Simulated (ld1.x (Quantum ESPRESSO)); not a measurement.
# A TM potential for nickel, from input to tests

Do these settings give a usable potential? It is generated, then checked for transferability, scattering, ghosts and hardness.

Method: ld1.x (Quantum ESPRESSO) 7.5, PBEsol, scalar-relativistic.

## 1. The atom and the settings

Typed settings, in words:

| Item | Value |
| --- | --- |
| element | nickel (Ni, Z = 28) |
| type | norm-conserving Troullier–Martins (Kleinman–Bylander form) |
| frozen core | [Ar] |
| valence charge | 10 |
| reference configuration | 3d8 4s2 4p0 |
| partial waves | 4p (bound, empty): rc 2.85 bohr; 3d (bound): rc 1.20 bohr; 4s (bound): rc 2.15 bohr |
| local potential | the s channel |
| core correction | not asked for |

The outer shells as boxes (Hund's rule for the drawing; the calculation is spin-unpolarised):

```
[Ar] core
3d [↑↓][↑↓][↑↓][↑ ][↑ ]
4s [↑↓]
4p [  ][  ][  ]
```

## 2. Generating the potential

Contents of Ni.in:

```
 &input
   title='Ni', zed=28., rel=1, dft='PBESOL', iswitch=3,
   config='[Ar] 3d8 4s2 4p0',
   nld=3, rlderiv=3.10, eminld=-3.0, emaxld=5.0, deld=0.02
 /
 &inputp
   pseudotype=2, tm=.true., lloc=0,
   nlcc=.false.,
   file_pseudopw='Ni.UPF', file_wfcaegen='ae.wfc', file_wfcncgen='nc.wfc', file_beta='beta', file_chi='chi'
 /
3
4P  2  1   0.00   0.00  2.85  2.85  0.0
3D  3  2   8.00   0.00  1.20  1.20  0.0
4S  1  0   2.00   0.00  2.15  2.15  0.0
 &test
   configts(1)='3d8 4s2 4p0'
 /
```

Launch:

```sh
$ ld1.x < Ni.in > Ni.out
```

Output in Ni.out (without the banner and most projector matrices):

```text
     Program LD1 v.7.5
     --------------------------- All-electron run ----------------------------

     Ni
     scalar relativistic calculation

     atomic number is 28.00
     dft =PBESOL   lsd =0 sic =0 latt =0  beta=0.20 tr2=1.0E-14
     Exchange-correlation= PBESOL
                           (   1   4  10   8   0   0   0)
     mesh =1195 r(mesh) =  98.77016 a.u. xmin = -7.00 dx = 0.01250
     1 Ry =  13.60569312 eV, c = 137.03599908

     n l     nl                  e(Ry)          e(Ha)          e(eV)
     1 0     1S 1( 2.00)      -603.0081      -301.5041     -8204.3437
     2 0     2S 1( 2.00)       -72.0919       -36.0459      -980.8602
     2 1     2P 1( 6.00)       -62.0452       -31.0226      -844.1684
     3 0     3S 1( 2.00)        -8.1420        -4.0710      -110.7772
     3 1     3P 1( 6.00)        -5.2371        -2.6186       -71.2545
     3 2     3D 1( 8.00)        -0.6542        -0.3271        -8.9004
     4 0     4S 1( 2.00)        -0.4162        -0.2081        -5.6621
     4 1     4P 1( 0.00)        -0.0876        -0.0438        -1.1922

     final scf error:  5.1E-15 reached in  39 iterations

     Etot =   -3038.473244 Ry,   -1519.236622 Ha,  -41340.534517 eV

     Ekin =    3080.334450 Ry,    1540.167225 Ha,   41910.085242 eV
     Encl =   -7295.645835 Ry,   -3647.822917 Ha,  -99262.318363 eV
     Eh   =    1300.641018 Ry,     650.320509 Ha,   17696.122551 eV
     Exc  =    -123.802877 Ry,     -61.901438 Ha,   -1684.423945 eV

     normalization and overlap integrals

     s(1S/1S) =  1.000000  <r> =   0.0541  <r2> =    0.0039  r(max) =   0.0353
     s(2S/2S) =  1.000000  <r> =   0.2451  <r2> =    0.0709  r(max) =   0.2055
     s(2P/2P) =  1.000000  <r> =   0.2154  <r2> =    0.0570  r(max) =   0.1641
     s(3S/3S) =  1.000000  <r> =   0.7406  <r2> =    0.6339  r(max) =   0.6410
     s(3P/3P) =  1.000000  <r> =   0.7790  <r2> =    0.7171  r(max) =   0.6491
     s(3D/3D) =  1.000000  <r> =   1.0113  <r2> =    1.3894  r(max) =   0.6252
     s(4S/4S) =  1.000000  <r> =   2.7945  <r2> =    9.1358  r(max) =   2.2374
     s(4P/4P) =  1.000000  <r> =   4.3319  <r2> =   22.9842  r(max) =   3.1355

     ------------------------ End of All-electron run ------------------------

     --------------------- Generating NC pseudopotential ---------------------

      Generating local pot.: lloc=0, matching radius rcloc =   2.1500

      Wfc   4P  rcut= 2.837  Using Troullier-Martins method

      Wfc   3D  rcut= 1.213  Using Troullier-Martins method

     ------------------- End of pseudopotential generation -------------------

     [... the all-electron block is printed once more ...]


     Computing logarithmic derivative in   3.11605
     Message from routine run_pseudo:
     Warning: convergence not achieved
     Computing logarithmic derivative in   3.11605
     Computing the partial wave expansion
       no projector for channel:   0
     R is outside the sphere for l=    1 j= 0.00
     R is outside the sphere for l=    2 j= 0.00

     ---------------------- Testing the pseudopotential ----------------------

     Ni
     scalar relativistic calculation

     atomic number is 28.00   valence charge is 10.00
     dft =PBESOL   lsd =0 sic =0 latt =0  beta=0.20 tr2=1.0E-14
     mesh =1195 r(mesh) =  98.77016 xmin = -7.00 dx = 0.01250

     n l     nl             e AE (Ry)        e PS (Ry)    De AE-PS (Ry)
     3 2     3D   1( 8.00)       -0.65417       -0.65418        0.00001
     1 0     4S   1( 2.00)       -0.41616       -0.41616        0.00000
     2 1     4P   1( 0.00)       -0.08762       -0.08762       -0.00000

     eps = 1.5E-11  iter =201

     Etot =   -3038.473244 Ry,   -1519.236622 Ha,  -41340.534517 eV
     Etotps =   -75.170154 Ry,     -37.585077 Ha,   -1022.742052 eV

     Ekin =     119.193041 Ry,      59.596520 Ha,    1621.703933 eV
     Encl =    -118.663077 Ry,     -59.331539 Ha,   -1614.493414 eV
     Ehrt =      72.875288 Ry,      36.437644 Ha,     991.518806 eV
     Ecxc =     -12.350816 Ry,      -6.175408 Ha,    -168.041409 eV
     Epseu=    -136.224590 Ry,     -68.112295 Ha,   -1853.429969 eV

     ---------------------- End of pseudopotential test ----------------------
```

It took 2.1 s on 1 thread of Neoverse-V2, shared host. (Generation and the later configuration tests together.)

All-electron and pseudo partial waves u(r) = r·R(r), from the program's wave files:

```csv
r (bohr),4s AE,4s PS,4p AE,4p PS
0.143,0.1588,0.0202,0.0972,0.0026
0.285,0.0140,0.0419,-0.0203,0.0103
0.428,-0.2140,0.0671,-0.1357,0.0230
0.570,-0.2754,0.0975,-0.1688,0.0407
0.713,-0.2027,0.1354,-0.1391,0.0632
0.855,-0.0674,0.1821,-0.0772,0.0900
0.998,0.0839,0.2394,-0.0027,0.1212
1.140,0.2243,0.3055,0.0719,0.1558
1.283,0.3452,0.3783,0.1423,0.1935
1.425,0.4423,0.4509,0.2053,0.2328
1.568,0.5174,0.5175,0.2610,0.2730
1.710,0.5721,0.5711,0.3089,0.3121
1.853,0.6100,0.6096,0.3500,0.3492
1.995,0.6332,0.6331,0.3844,0.3826
2.138,0.6445,0.6445,0.4132,0.4117
2.280,0.6462,0.6462,0.4364,0.4357
2.423,0.6400,0.6400,0.4551,0.4548
2.565,0.6277,0.6277,0.4694,0.4693
2.708,0.6105,0.6105,0.4799,0.4799
2.850,0.5898,0.5898,0.4870,0.4870
2.992,0.5665,0.5665,0.4911,0.4911
3.135,0.5411,0.5411,0.4926,0.4926
3.278,0.5146,0.5146,0.4918,0.4918
3.420,0.4876,0.4876,0.4890,0.4890
3.563,0.4603,0.4603,0.4844,0.4844
3.705,0.4333,0.4333,0.4783,0.4783
```

## 3. Configuration tests

Contents of Ni.test.in:

```
 &input
   title='Ni', zed=28., rel=1, dft='PBESOL', iswitch=2,
   config='[Ar] 3d8 4s2 4p0'
 /
 &test
   file_pseudo='Ni.UPF', nconf=8,
   configts(1)='3d8 4s2 4p0',
   configts(2)='3d8 4s1 4p0',
   configts(3)='3d8 4s0 4p0',
   configts(4)='3d7 4s0 4p0',
   configts(5)='3d9 4s0 4p0',
   configts(6)='3d8 4s1.5 4p0',
   configts(7)='3d8 4s0 4p1',
   configts(8)='3d8.5 4s1.5 4p0'
 /
```

Launch:

```sh
$ ld1.x < Ni.test.in > Ni.test.out
```

Ni.test.out, the pseudopotential blocks, each with the warnings that came before it:

```text
     Warning: convergence not achieved
     ---------------------- Testing the pseudopotential ----------------------

     Ni
     scalar relativistic calculation

     atomic number is 28.00   valence charge is 10.00
     dft =PBESOL   lsd =0 sic =0 latt =0  beta=0.20 tr2=1.0E-14
     mesh =1195 r(mesh) =  98.77016 xmin = -7.00 dx = 0.01250

     n l     nl             e AE (Ry)        e PS (Ry)    De AE-PS (Ry)
     3 2     3D   1( 8.00)       -0.65417       -0.65418        0.00001
     1 0     4S   1( 2.00)       -0.41616       -0.41616        0.00000
     2 1     4P   1( 0.00)       -0.08762       -0.08762       -0.00000

     eps = 1.4E-12  iter =201

     Etot =   -3038.473244 Ry,   -1519.236622 Ha,  -41340.534517 eV
     Etotps =   -75.170154 Ry,     -37.585077 Ha,   -1022.742052 eV

     Ekin =     119.193041 Ry,      59.596520 Ha,    1621.703933 eV
     Encl =    -118.663077 Ry,     -59.331539 Ha,   -1614.493414 eV
     Ehrt =      72.875288 Ry,      36.437644 Ha,     991.518806 eV
     Ecxc =     -12.350816 Ry,      -6.175408 Ha,    -168.041409 eV
     Epseu=    -136.224590 Ry,     -68.112295 Ha,   -1853.429968 eV

     ---------------------- End of pseudopotential test ----------------------

     Warning: convergence not achieved
     ---------------------- Testing the pseudopotential ----------------------

     Ni
     [...]
     n l     nl             e AE (Ry)        e PS (Ry)    De AE-PS (Ry)
     3 2     3D   1( 8.00)       -1.31961       -1.31444       -0.00518  !
     1 0     4S   1( 1.00)       -0.96845       -0.96899        0.00054
     2 1     4P   1( 0.00)       -0.55314       -0.55379        0.00065

     eps = 1.2E-12  iter =201

     Etot =   -3037.787020 Ry,   -1518.893510 Ha,  -41331.197968 eV
     Etotps =   -74.483574 Ry,     -37.241787 Ha,   -1013.400651 eV
     dEtot_ae =       0.686224 Ry
     dEtot_ps =       0.686580 Ry,   Delta E=      -0.000357 Ry

     [...]
     ---------------------- End of pseudopotential test ----------------------

     ---------------------- Testing the pseudopotential ----------------------

     Ni
     [...]
     n l     nl             e AE (Ry)        e PS (Ry)    De AE-PS (Ry)
     3 2     3D   1( 8.00)       -2.08291       -2.06989       -0.01302  !
     1 0     4S   1( 0.00)       -1.57641       -1.57399       -0.00242
     2 1     4P   1( 0.00)       -1.08772       -1.08668       -0.00104

     eps = 9.7E-15  iter = 14

     Etot =   -3036.518386 Ry,   -1518.259193 Ha,  -41313.937317 eV
     Etotps =   -73.215070 Ry,     -36.607535 Ha,    -996.141780 eV
     dEtot_ae =       1.954858 Ry
     dEtot_ps =       1.955084 Ry,   Delta E=      -0.000226 Ry

     [...]
     ---------------------- End of pseudopotential test ----------------------

     ---------------------- Testing the pseudopotential ----------------------

     Ni
     [...]
     n l     nl             e AE (Ry)        e PS (Ry)    De AE-PS (Ry)
     3 2     3D   1( 7.00)       -3.45662       -3.51435        0.05774  !
     1 0     4S   1( 0.00)       -2.43992       -2.43308       -0.00684  !
     2 1     4P   1( 0.00)       -1.84973       -1.83794       -0.01179  !

     eps = 7.0E-15  iter =  7

     Etot =   -3033.766837 Ry,   -1516.883419 Ha,  -41276.500594 eV
     Etotps =   -70.444287 Ry,     -35.222144 Ha,    -958.443357 eV
     dEtot_ae =       4.706407 Ry
     dEtot_ps =       4.725867 Ry,   Delta E=      -0.019460 Ry

     [...]
     ---------------------- End of pseudopotential test ----------------------

     ---------------------- Testing the pseudopotential ----------------------

     Ni
     [...]
     n l     nl             e AE (Ry)        e PS (Ry)    De AE-PS (Ry)
     3 2     3D   1( 9.00)       -0.95142       -0.91764       -0.03378  !
     1 0     4S   1( 0.00)       -0.83906       -0.85000        0.01094  !
     2 1     4P   1( 0.00)       -0.46406       -0.47306        0.00900  !

     eps = 6.1E-16  iter = 10

     Etot =   -3038.012846 Ry,   -1519.006423 Ha,  -41334.270486 eV
     Etotps =   -74.681536 Ry,     -37.340768 Ha,   -1016.094059 eV
     dEtot_ae =       0.460398 Ry
     dEtot_ps =       0.488619 Ry,   Delta E=      -0.028221 Ry

     [...]
     ---------------------- End of pseudopotential test ----------------------

     Warning: convergence not achieved
     ---------------------- Testing the pseudopotential ----------------------

     Ni
     [...]
     n l     nl             e AE (Ry)        e PS (Ry)    De AE-PS (Ry)
     3 2     3D   1( 8.00)       -0.97270       -0.97034       -0.00236
     1 0     4S   1( 1.50)       -0.68330       -0.68359        0.00029
     2 1     4P   1( 0.00)       -0.30815       -0.30841        0.00026

     eps = 3.3E-12  iter =201

     Etot =   -3038.199279 Ry,   -1519.099640 Ha,  -41336.807037 eV
     Etotps =   -74.896092 Ry,     -37.448046 Ha,   -1019.013241 eV
     dEtot_ae =       0.273965 Ry
     dEtot_ps =       0.274063 Ry,   Delta E=      -0.000098 Ry

     [...]
     ---------------------- End of pseudopotential test ----------------------

     ---------------------- Testing the pseudopotential ----------------------

     Ni
     [...]
     n l     nl             e AE (Ry)        e PS (Ry)    De AE-PS (Ry)
     3 2     3D   1( 8.00)       -1.43640       -1.43047       -0.00593  !
     1 0     4S   1( 0.00)       -1.04082       -1.04064       -0.00018
     2 1     4P   1( 1.00)       -0.61650       -0.61691        0.00041

     eps = 4.3E-16  iter =  9

     Etot =   -3037.367138 Ry,   -1518.683569 Ha,  -41325.485179 eV
     Etotps =   -74.063994 Ry,     -37.031997 Ha,   -1007.691968 eV
     dEtot_ae =       1.106106 Ry
     dEtot_ps =       1.106161 Ry,   Delta E=      -0.000055 Ry

     [...]
     ---------------------- End of pseudopotential test ----------------------

     Warning: convergence not achieved
     ---------------------- Testing the pseudopotential ----------------------

     Ni
     [...]
     n l     nl             e AE (Ry)        e PS (Ry)    De AE-PS (Ry)
     3 2     3D   1( 8.50)       -0.48586       -0.46923       -0.01663  !
     1 0     4S   1( 1.50)       -0.37127       -0.37438        0.00311
     2 1     4P   1( 0.00)       -0.06830       -0.06974        0.00144

     eps = 3.2E-12  iter =201

     Etot =   -3038.560536 Ry,   -1519.280268 Ha,  -41341.722182 eV
     Etotps =   -75.252118 Ry,     -37.626059 Ha,   -1023.857220 eV
     dEtot_ae =      -0.087292 Ry
     dEtot_ps =      -0.081963 Ry,   Delta E=      -0.005329 Ry

     [...]
     ---------------------- End of pseudopotential test ----------------------
```

Energies count from the reference configuration 3d8 4s2 4p0; the error is all-electron less pseudo. A star marks tests that logged a warning.

```csv
valence configuration,charge,ΔE all-electron (eV),error AE − PS (meV)
3d8 4s1 4p0 *,+1,9.337,-4.9
3d8 4s0 4p0,+2,26.597,-3.1
3d7 4s0 4p0,+3,64.034,-265
3d9 4s0 4p0,+1,6.264,-384
3d8 4s1.5 4p0 *,+0.5,3.727,-1.3
3d8 4s0 4p1,+1,15.049,-0.7
3d8.5 4s1.5 4p0 *,0,-1.188,-73
```

## 4. Scattering by logarithmic derivatives

Taken from the files of the generation run. The phase is arctan(r·u′/u) with u = r·R, unwrapped, with energies in Ry. A pole is an energy at which the radial function vanishes at the test radius. The pseudo phase is shifted by a multiple of π to meet the all-electron one at the reference energy. Levels narrower than the energy grid can be missing from the poles. The last column is the largest difference on the grid between −1 and +1 Ry.

| channel | radius (bohr) | reference (Ry) | poles AE | poles PS | window around the reference with phases within 0.05 rad (Ry) | largest difference near zero (rad) |
| --- | --- | --- | --- | --- | --- | --- |
| s | 3.12 | -0.42 | 0.34 | 0.33, 4.71 | below 1.8 | 0.005 |
| p | 3.12 | -0.09 | 1.15 | 1.14 | below 3.1 | 0.002 |
| d | 3.12 | -0.65 | -0.62, 2.63 | -0.62, 3.09 | below 0.5 | 0.206 |

Phases (rad) along the scan:

```csv
E (Ry),d AE,d PS,s AE,s PS
-3.00,1.391,1.391,1.362,1.362
-2.52,1.375,1.375,1.336,1.336
-2.04,1.354,1.355,1.296,1.296
-1.56,1.325,1.325,1.224,1.223
-1.08,1.268,1.270,1.044,1.043
-0.60,-1.652,-1.650,0.036,0.035
-0.12,-1.934,-1.925,-1.337,-1.337
0.36,-2.149,-2.115,-1.577,-1.579
0.84,-2.882,-2.676,-1.690,-1.695
1.32,-4.139,-3.929,-1.794,-1.808
1.80,-4.510,-4.419,-1.959,-2.010
2.28,-4.649,-4.585,-2.436,-2.755
2.76,-4.732,-4.671,-3.797,-4.120
3.24,-4.801,-4.729,-4.356,-4.468
3.72,-4.881,-4.777,-4.525,-4.592
4.20,-5.021,-4.828,-4.606,-4.660
4.68,-5.470,-4.893,-4.657,-4.709
```

## 5. Plane-wave convergence, by spherical Bessel functions

A separate test, outside the generator: the pseudo-atom's Hamiltonian at the reference potential is diagonalised in spherical Bessel functions j_l(qr) that vanish at 20 bohr, with q² up to the cutoff.

All-electron valence levels (Ry): 4p -0.0876, 3d -0.6542, 4s -0.4162. The lowest levels of each channel (Ry) by cutoff; the last column sums, over occupied levels, occupation times the distance from the level at 400 Ry. A positive value at high cutoff is not a bound level.

```csv
cutoff (Ry),p #1,d #1,s #1,f #1,Σ f·Δε (mRy)
8,-0.0871,0.0641,-0.4108,0.1135,5757.2
15,-0.0876,0.0641,-0.4136,0.1135,5751.7
25,-0.0876,0.0641,-0.4158,0.1135,5747.2
40,-0.0876,0.0640,-0.4161,0.1135,5745.2
55,-0.0876,0.0634,-0.4162,0.1135,5740.3
90,-0.0876,-0.3991,-0.4162,0.1135,2040.5
120,-0.0876,-0.6212,-0.4162,0.1135,263.7
160,-0.0876,-0.6534,-0.4162,0.1135,6.4
180,-0.0876,-0.6539,-0.4162,0.1135,2.6
260,-0.0876,-0.6540,-0.4162,0.1135,1.2
300,-0.0876,-0.6541,-0.4162,0.1135,0.4
400,-0.0876,-0.6542,-0.4162,0.1135,0.0
```

The sum stays within 10 mRy from 160 Ry and within 1 mRy from 300 Ry. The sum leaves out empty levels, which can need more. Ghost test: no level below the all-electron spectrum of its channel (p, d, s, f tested).

## 6. What came out

| quantity | value |
| --- | --- |
| cutoffs for 10 and 1 mRy, occupied levels | 160 Ry and 300 Ry |
| bound ghosts | none found |
| largest test error (AE − PS) | -384 meV, for 3d9 4s0 4p0 |
| largest phase difference near zero energy, channels read | 0.206 rad |

What this shows: By total energies transferability is poor: the largest error is 384 meV on 6.3 eV, for 3d9 4s0 4p0. By its cutoff, 160 Ry for the looser tolerance, it is very hard. The slowest occupied level is 3d: taken alone it needs 160 Ry to come within 1 mRy, against 21 Ry for 4s. It is free of bound ghosts as far as tested. Of the channels read, d scatters worst near zero energy, by up to 0.21 rad. These are tests on the free atom; a crystal test is still owed.
